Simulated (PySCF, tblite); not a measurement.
# Si₄N₃H₁₁: geometry, infrared bands and NMR shifts

Wanted: the infrared bands and NMR shifts of Si₄N₃H₁₁ (`[SiH3]N([SiH3])[SiH]1N[SiH2]N1`), by calculation.

Programs: tblite 0.8.0 and PySCF 2.14.0, with density-fitted response routines of our own. Each step states its level of theory. These are calculated values for one molecule in the gas phase, unless marked as measured. Atoms count from 0, in the outputs and in this text.

### Step 1. The starting structure

18 atoms, charge 0, multiplicity 1; geometry from: force field or distance geometry start.

Bonds of the start (Å): Si0–N1 1.78, N1–Si2 1.76, N1–Si3 1.77, Si3–N4 1.79, N4–Si5 1.79, Si5–N6 1.80, N6–Si3 1.80, Si0–H7 1.48, Si0–H8 1.48, Si0–H9 1.47, Si2–H10 1.48, Si2–H11 1.46, Si2–H12 1.47, Si3–H13 1.49, N4–H14 1.07, Si5–H15 1.45, Si5–H16 1.48, N6–H17 1.05.

### Step 2. Geometry optimisation with GFN2-xTB

Job settings and geometry (Å):

```
{"job": {"kind": "relax", "xc": "GFN2-xTB", "basis": "xTB"}, "charge": 0, "multiplicity": 1}
Si    -1.547800     1.561600     0.426400
N     -1.155300     0.047800    -0.413700
Si    -2.227400    -1.302200    -0.057300
Si     0.484500    -0.407800     0.065800
N      1.623100    -0.763800    -1.273600
Si     2.873000    -0.229900    -0.102700
N      1.616400     0.941400     0.442900
H     -0.922900     1.630900     1.763800
H     -0.907800     2.622900    -0.381900
H     -2.989800     1.856100     0.457100
H     -2.448600    -2.053200    -1.318200
H     -1.556800    -2.223800     0.854400
H     -3.533700    -0.934300     0.505900
H      0.580800    -1.398700     1.176900
H      1.402000    -0.040000    -2.023400
H      4.063700     0.371100    -0.674000
H      3.111000    -1.345000     0.839600
H      1.526900     1.673400    -0.299600
```

Command:

```console
> OMP_NUM_THREADS=1 python probes_run.py task.json out
```

The driver reads the jobs from task.json and runs them one after another.

The log of the run:

```text
step      E/eV     max force
  0    -581.31946    1.875
  1    -581.47085    1.242
  2    -581.65094    1.491
  3    -581.76185    0.858
  4    -581.86454    0.628
  5    -581.90364    0.628
  6    -581.97504    0.766
  7    -582.05303    0.738
  8    -582.12762    0.710
  9    -582.20434    0.690
 10    -582.29683    0.607
 11    -582.39875    0.822
 12    -582.48759    0.897
 13    -582.49632    2.040
 14    -582.59507    0.917
 15    -582.62385    0.522
 16    -582.65732    0.907
 17    -582.69602    1.058
 18    -582.74627    1.020
 19    -582.83313    1.152
 20    -582.88980    1.106
 21    -582.88234    1.836
 22    -582.95567    0.401
 23    -582.97323    0.391
 24    -583.01079    1.052
 25    -583.05000    0.468
 26    -583.07252    0.450
 27    -583.11960    0.421
 28    -583.13039    0.221
 29    -583.13912    0.233
 30    -583.15061    0.298
 31    -583.16104    0.416
 32    -583.17517    0.338
 33    -583.18697    0.349
 34    -583.19605    0.275
 35    -583.20228    0.337
 36    -583.20857    0.300
 37    -583.21523    0.238
 38    -583.22118    0.176
 39    -583.22684    0.239
 40    -583.23313    0.334
 41    -583.24030    0.283
 42    -583.24795    0.168
 43    -583.25412    0.152
 44    -583.25940    0.189
 45    -583.26350    0.185
 46    -583.26705    0.116
 47    -583.27073    0.133
 48    -583.27545    0.162
 49    -583.28167    0.211
 50    -583.28794    0.194
 51    -583.29282    0.208
 52    -583.29616    0.128
 53    -583.29847    0.110
 54    -583.30029    0.128
 55    -583.30259    0.131
 56    -583.30501    0.116
 57    -583.30730    0.122
 58    -583.30902    0.105
 59    -583.31034    0.088
 60    -583.31157    0.105
 61    -583.31306    0.084
 62    -583.31458    0.102
 63    -583.31565    0.109
 64    -583.31653    0.097
 65    -583.31755    0.104
 66    -583.31848    0.078
 67    -583.31911    0.063
 68    -583.31941    0.044
 69    -583.31964    0.044
 70    -583.31993    0.038
 71    -583.32024    0.033
 72    -583.32045    0.033
 73    -583.32058    0.029
 74    -583.32071    0.024
 75    -583.32088    0.031
 76    -583.32106    0.030
 77    -583.32119    0.024
 78    -583.32127    0.025
 79    -583.32134    0.022
 80    -583.32140    0.020
 81    -583.32145    0.016
 82    -583.32147    0.011
 83    -583.32149    0.016
 84    -583.32152    0.020
 85    -583.32157    0.023
 86    -583.32164    0.018
 87    -583.32168    0.012
 88    -583.32171    0.015
 89    -583.32173    0.021
 90    -583.32178    0.026
 91    -583.32184    0.024
 92    -583.32192    0.022
 93    -583.32198    0.012
 94    -583.32200    0.011
 95    -583.32201    0.014
 96    -583.32203    0.013
 97    -583.32206    0.018
 98    -583.32211    0.028
 99    -583.32218    0.032
100    -583.32224    0.024
101    -583.32227    0.010
102    -583.32229    0.011
103    -583.32230    0.013
104    -583.32234    0.020
105    -583.32239    0.028
106    -583.32248    0.028
107    -583.32255    0.021
108    -583.32259    0.012
109    -583.32262    0.010
110    -583.32264    0.011
111    -583.32268    0.017
112    -583.32275    0.021
113    -583.32283    0.018
114    -583.32287    0.012
115    -583.32290    0.012
116    -583.32291    0.012
117    -583.32295    0.013
118    -583.32300    0.014
119    -583.32307    0.015
120    -583.32313    0.012
121    -583.32315    0.007
```

Along the way: (not every step is listed)

| step | energy from step 0 (eV) | largest force (eV/Å) |
| --- | --- | --- |
| 0 | 0.0000 | 1.8751 |
| 1 | -0.1514 | 1.2422 |
| 2 | -0.3315 | 1.4914 |
| 3 | -0.4424 | 0.8575 |
| 4 | -0.5451 | 0.6283 |
| 5 | -0.5842 | 0.6276 |
| 6 | -0.6556 | 0.7665 |
| 7 | -0.7336 | 0.7379 |
| 8 | -0.8082 | 0.7096 |
| 18 | -1.4268 | 1.0201 |
| 28 | -1.8109 | 0.2210 |
| 38 | -1.9017 | 0.1758 |
| 48 | -1.9560 | 0.1623 |
| 58 | -1.9896 | 0.1046 |
| 68 | -1.9999 | 0.0445 |
| 78 | -2.0018 | 0.0246 |
| 88 | -2.0023 | 0.0153 |
| 98 | -2.0026 | 0.0283 |
| 108 | -2.0031 | 0.0115 |
| 116 | -2.0034 | 0.0117 |
| 117 | -2.0035 | 0.0127 |
| 118 | -2.0035 | 0.0145 |
| 119 | -2.0036 | 0.0154 |
| 120 | -2.0037 | 0.0115 |
| 121 | -2.0037 | 0.0073 |

Close pairs (by a distance rule), those that changed most:

```csv
bond,before (Å),after (Å),change (Å)
Si3–Si5,2.401,2.585,+0.184
Si5–N6,1.802,1.732,-0.071
N4–H14,1.065,1.002,-0.063
Si3–N6,1.801,1.738,-0.063
Si3–N4,1.794,1.735,-0.058
N4–Si5,1.794,1.738,-0.056
N6–H17,1.046,1.001,-0.045
N1–Si3,1.768,1.733,-0.036
```

The next job starts from the end point, and lists it.

### Step 3. Vibrational analysis with GFN2-xTB

Job settings and geometry (Å):

```
{"job": {"kind": "ir", "xc": "GFN2-xTB", "basis": "xTB"}, "charge": 0, "multiplicity": 1}
Si    -1.359714     1.661986     0.308694
N     -1.100086    -0.059997     0.323053
Si    -2.242382    -1.223825    -0.267958
Si     0.509294    -0.646932     0.581894
N      1.456705    -1.000872    -0.828420
Si     2.676764     0.202810    -0.541625
N      1.690547     0.604952     0.823922
H     -0.853079     2.203867     1.571928
H     -0.711882     2.311922    -0.834123
H     -2.810132     1.847189     0.229850
H     -2.002803    -1.547879    -1.679754
H     -2.091510    -2.433020     0.543060
H     -3.575051    -0.647687    -0.105854
H      0.501930    -1.706180     1.588722
H      1.310158    -1.628094    -1.595794
H      2.754757     1.257653    -1.548421
H      3.969798    -0.381859    -0.195773
H      1.867925     1.192284     1.614945
```

The log of the run:

```text
mode    cm-1     km/mol
  1      17.3      0.01
  2      56.6      3.38
  3      60.1      3.16
  4      83.7      0.84
  5     113.7      1.56
  6     140.3     44.36
  7     157.9      3.42
  8     200.2      0.64
  9     212.4      1.64
 10     271.0     83.14
 11     360.1     82.68
 12     425.0      6.24
 13     441.2      0.77
 14     509.8      1.39
 15     519.9      6.90
 16     551.2     40.72
 17     554.4     32.20
 18     571.6      9.89
 19     582.6    153.05
 20     600.4     49.58
 21     612.5    109.47
 22     703.5    204.14
 23     761.5     10.16
 24     763.2     15.18
 25     770.8      2.08
 26     776.3     89.60
 27     783.6    464.46
 28     786.2    437.61
 29     797.4    539.01
 30     822.2    240.77
 31     845.6     94.71
 32     872.1    469.46
 33     914.2    137.23
 34     999.4    415.81
 35    1006.4    492.66
 36    1054.2     11.72
 37    1102.4    542.79
 38    2198.5    212.97
 39    2217.7    364.64
 40    2226.1    336.81
 41    2237.2     74.15
 42    2238.7    393.43
 43    2242.2     64.44
 44    2258.2    944.26
 45    2271.1    428.75
 46    2273.7    276.92
 47    3535.2      6.30
 48    3549.5      1.51
```

Which atoms move in the most intense modes:

| cm⁻¹ | km/mol | atoms |
| --- | --- | --- |
| 784 | 464.5 | H9 22 %, H16 17 %, H15 16 %, H7 14 % |
| 786 | 437.6 | H10 23 %, H8 17 %, H7 15 %, H12 13 % |
| 797 | 539.0 | H10 30 %, H11 30 %, H9 12 % |
| 872 | 469.5 | N4 25 %, N6 21 %, Si3 19 %, Si5 17 % |
| 1006 | 492.7 | N1 75 %, Si2 11 % |
| 1102 | 542.8 | H17 31 %, H14 23 %, N6 19 %, N4 16 % |
| 2258 | 944.3 | H13 63 %, H11 28 % |
| 2271 | 428.8 | H16 44 %, H15 43 % |

### Step 4. Chemical shifts: PBE0/pcSseg-1

The job, as its differences from that of step 3:

```diff
@@ -1,2 +1,2 @@
-{"job": {"kind": "ir", "xc": "GFN2-xTB", "basis": "xTB"}, "charge": 0, "multiplicity": 1}
+{"job": {"kind": "nmr", "xc": "PBE0", "basis": "pcSseg-1"}, "charge": 0, "multiplicity": 1}
 Si    -1.359714     1.661986     0.308694
```

With the program's defaults for keys left out, this is: GIAO PBE0/pcSseg-1 NMR shielding, non-relativistic, gas phase.

The log of the run:

```text
coarse grid: 16504 points
cycle   1  E = -1328.0915009463  dE =  7.240e-01  |g| = 7.532e-01  |ddm| = 3.997e+00
cycle   2  E = -1327.9473099604  dE =  1.442e-01  |g| = 1.091e+00  |ddm| = 1.658e+00
cycle   3  E = -1328.2075653285  dE = -2.603e-01  |g| = 6.783e-02  |ddm| = 1.144e+00
cycle   4  E = -1328.2084550811  dE = -8.898e-04  |g| = 3.268e-02  |ddm| = 1.103e-01
cycle   5  E = -1328.2086588390  dE = -2.038e-04  |g| = 1.354e-02  |ddm| = 4.103e-02
cycle   6  E = -1328.2086956345  dE = -3.680e-05  |g| = 1.546e-03  |ddm| = 1.224e-02
cycle   7  E = -1328.2086961920  dE = -5.575e-07  |g| = 3.631e-04  |ddm| = 2.201e-03
final grid: 139776 points
cycle   8  E = -1328.2388836683  dE = -1.601e-05  |g| = 7.399e-03  |ddm| = 1.963e-02
cycle   9  E = -1328.2388699043  dE =  1.376e-05  |g| = 1.094e-02  |ddm| = 1.555e-02
cycle  10  E = -1328.2388949614  dE = -2.506e-05  |g| = 4.254e-04  |ddm| = 9.377e-03
cycle  11  E = -1328.2388949821  dE = -2.071e-08  |g| = 2.490e-04  |ddm| = 6.129e-04
cycle  12  E = -1328.2388949952  dE = -1.313e-08  |g| = 5.315e-05  |ddm| = 2.518e-04
cycle  13  E = -1328.2388949957  dE = -5.457e-10  |g| = 1.632e-05  |ddm| = 6.219e-05
converged SCF energy = -1328.2388949957

GIAO shielding tensors (ppm)
atom      isotropic    diamagn.    paramagn.     s11        s22        s33       span
  0 Si     401.002     880.883    -479.881    361.883    377.963    463.160    101.276
  1 N      237.701     335.179     -97.478    189.040    245.143    278.920     89.879
  2 Si     406.168     880.533    -474.365    361.808    382.883    473.812    112.004
  3 Si     374.767     882.253    -507.486    359.452    373.849    391.000     31.548
  4 N      230.196     326.271     -96.075    199.604    211.887    279.097     79.493
  5 Si     373.162     881.338    -508.176    353.336    363.270    402.879     49.542
  6 N      236.649     325.446     -88.797    201.317    230.029    278.601     77.284
  7 H       26.850      30.677      -3.827     22.921     25.507     32.123      9.202
  8 H       26.679      30.799      -4.119     22.957     25.091     31.990      9.032
  9 H       27.012      30.203      -3.191     23.417     25.779     31.839      8.421
 10 H       27.037      30.135      -3.098     22.915     25.476     32.721      9.806
 11 H       26.905      29.370      -2.465     23.426     25.130     32.160      8.734
 12 H       26.960      29.505      -2.545     23.305     25.510     32.066      8.761
 13 H       26.042      30.289      -4.247     21.878     24.346     31.903     10.025
 14 H       31.066      33.924      -2.858     23.482     26.591     43.125     19.643
 15 H       25.925      30.111      -4.185     22.447     23.475     31.853      9.405
 16 H       25.977      28.509      -2.532     22.586     23.384     31.963      9.377
 17 H       31.288      33.623      -2.335     23.875     26.288     43.702     19.827
```

Wall time 50 s (1 thread of Intel Xeon, shared host); peak memory 0.88 GiB.

The references, computed at this level on geometries of the same kind, shield at (ppm): 1H TMS 31.72, 29Si TMS 349.2, 15N NH3 267.7. Their shielding less the atom's gives the shift. The references are single molecules in the gas phase, so shifts against H2O, NH3 or PH3 are not on the usual liquid scales. Atoms listed in one row are averaged.

| atoms | environment | σ (ppm) | δ (ppm) |
| --- | --- | --- | --- |
| H15 |  | 25.93 | 5.79 |
| H16 |  | 25.98 | 5.74 |
| H13 |  | 26.04 | 5.67 |
| H7, H8, H9, H10, H11, H12 | hydrogen on a silicon bonded to N | 26.91 | 4.81 |
| H14, H17 | hydrogen on a nitrogen bonded to 2 Si, in a 4-membered ring | 31.18 | 0.54 |
| Si5 |  | 373.2 | -24.0 |
| Si3 |  | 374.8 | -25.6 |
| Si0, Si2 | silicon bonded to N, 3 H | 403.6 | -54.4 |
| N4, N6 | nitrogen bonded to 2 Si, H, in a 4-membered ring | 233.4 | 34.3 |
| N1 | nitrogen bonded to 3 Si | 237.7 | 30.0 |

Charges from the same density, by scheme (e):

```
   atoms  Mulliken    IAO  Hirshfeld  ESP fit
Si0, Si2      0.63   0.74       0.34     0.45
      N1     -1.07  -1.05      -0.35    -0.51
     Si3      1.12   1.22       0.43     0.84
  N4, N6     -0.80  -0.97      -0.34    -0.92
     Si5      0.85   1.04       0.41     0.89
```

Mayer bond orders: Si0–N1 0.88, N1–Si2 0.91, N1–Si3 0.90, Si3–N4 0.96, N4–Si5 0.97, Si5–N6 0.96, N6–Si3 0.91.

Ring of atoms Si3, N4, Si5, N6: NICS(0) -8.3, NICS(1) -1.9, NICS(1)zz -0.4 ppm.

Orbitals, density, ELF and potential are computed afterwards from the orbital file.

Frontier orbitals at PBE0/pcSseg-1, with the share of their density that lies nearest to each atom:

```
orbital  energy (eV)                                                                      lies on
   HOMO        -7.06                                                    N4 50 %; N6 25 %; H14 7 %
   LUMO        -0.16  Si3, Si5 about 14 % each; H15, H16 about 10 % each; H13, H14 about 7 % each
```

ELF in a plane through or near 6 of the atoms.

Ten even steps from '0' (0.00) to '9' (1.00):
```
0000000000000000000000000000
0000000000000000000000000000
0000000000000000000000000000
0000000000000001100110000000
0000000000000024326997100000
0000000000000142129999500000
0000000001320121629999400000
0000000124661010517993000000
0000011137762037851000100000
0004786161321167773189982000
0018999171223278783499995000
0029999616788435616399994000
0007999358647500207548850000
0000451036774100133211100000
0000000024542000133310000000
0000000000110000001100000000
0000000000000000000000000000
0000000000000000000000000000
0000000000000000000000000000
0000000000000000000000000000
```
The map spans 13.1 Å across and 10.3 Å up, centred on the molecule. Atoms in the plane (x, y in Å): Si0 (1.3, 1.8), Si2 (2.3, -1.1), N4 (-1.4, -1.3), Si5 (-2.7, -0.1), H9 (2.7, 2.0), H12 (3.6, -0.4).

log10 of the density (e/Å³) in the same plane.

Ten even steps from '0' (-4.0) to '9' (1.7):
```
0000000000000000000000000000
0000000000000011111000000000
0000000000001122222111000000
0000000000012234433322100000
0000000001123355555543210000
0000011223333456666654310000
0000122334444457976764310000
0001233455554456866654321000
0012345566665556765544322100
0123456786655567765555532100
0124566797666667776667643200
0124566666776656669867643200
0123455556777655569865532100
0012333455666544566654321000
0001222345555433455543211000
0000011123343222344432100000
0000000001121111222221000000
0000000000000000011100000000
0000000000000000000000000000
0000000000000000000000000000
```
The map spans 13.1 Å across and 10.3 Å up, centred on the molecule. Atoms in the plane (x, y in Å): Si0 (1.3, 1.8), Si2 (2.3, -1.1), N4 (-1.4, -1.3), Si5 (-2.7, -0.1), H9 (2.7, 2.0), H12 (3.6, -0.4).

On the surface of density 0.002 e/bohr³ the electrostatic potential runs from -0.67 V near N4 to 1.55 V near Si5.

### Step 5. Outcome

| quantity | value |
| --- | --- |
| strongest single infrared mode (GFN2-xTB) | 2258 cm⁻¹, 944 km/mol |
| zero-point energy (GFN2-xTB) | 68.7 kcal/mol |
| 1H shifts against TMS (PBE0/pcSseg-1) | 5.79, 5.74, 5.67, 4.81, 0.54 ppm |
| 29Si shifts against TMS (PBE0/pcSseg-1) | -24.0, -25.6, -54.4 ppm |
| 15N shifts against NH3 (PBE0/pcSseg-1) | 34.3, 30.0 ppm |
| surface potential, least and greatest | -0.67 V and 1.55 V |

**Reading.** All 48 modes are real, so the xTB geometry is a minimum. The strongest single mode, at 2258 cm⁻¹, moves mainly H13. GFN2-xTB is a fitted tight-binding method: band positions and strengths are rough. Its intensities can rank the bands wrongly. At PBE0/pcSseg-1: The widest tensor belongs to Si0, Si2: span 107 ppm, with a paramagnetic part of -477 ppm.
